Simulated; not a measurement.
# MnRu: an axial (c/a) deformation path

Method: DFT PBEsol, scalar-relativistic, plane waves, PAW.

## 1. Starting point

The structure is hexagonal, space group P-6m2 (No. 187). Conventional cell: a = 2.625 Å, b = 2.625 Å, c = 4.066 Å, α = 90.00°, β = 90.00°, γ = 120.00°. Mn (site symmetry -6m2) has 6 Ru at 2.54 Å and 6 Mn at 2.63 Å as nearest neighbours. Around Ru (site symmetry -6m2) lie 6 Mn at 2.54 Å and 6 Ru at 2.63 Å.

Coordinates:

```cif
data_structure
_symmetry_space_group_name_H-M 'P-6m2'
_symmetry_Int_Tables_number 187
_cell_length_a 2.6252
_cell_length_b 2.6252
_cell_length_c 4.0655
_cell_angle_alpha 90.000
_cell_angle_beta 90.000
_cell_angle_gamma 120.000
_cell_volume 24.26
loop_
_atom_site_label
_atom_site_type_symbol
_atom_site_symmetry_multiplicity
_atom_site_Wyckoff_symbol
_atom_site_fract_x
_atom_site_fract_y
_atom_site_fract_z
_atom_site_occupancy
Mn1 Mn 1 f 0.66667 0.33333 0.50000 1
Ru1 Ru 1 c 0.33333 0.66667 0.00000 1
```

The structure comes from the Materials Project (structure only). Such an entry need not be the stable form.

## 2. Probe: one point on a coarse mesh

File input.yaml:

```yaml
crystal:
  lattice:
    - [2.6252191426, 0.0, 0.0]
    - [-1.3126095713, 2.273506468, 0.0]
    - [0.0, 0.0, 4.06550715]
  atoms:
    - { symbol: Mn, position: [0.66666667, 0.33333333, 0.5], spin: 4.0 }
    - { symbol: Ru, position: [0.33333333, 0.66666667, 0.0] }
basis:
  ecutwfc: 420
kpoints:
  mp_grid: { grid: [9, 9, 4] }
hamiltonian:
  xc: pbesol
scf:
  occupations: { method: gaussian, width: 0.1 }
  lower_state_search: "off"
output:
  forces: true
  stress: true
  eigenvalues: true
  populations: true
magnetization:
  spin_polarized: true
```

Q: Estimate wall time and peak memory on 1 thread of an x86-64 CPU, shared host.

About 7.2 s, with a peak of 0.37 GiB.
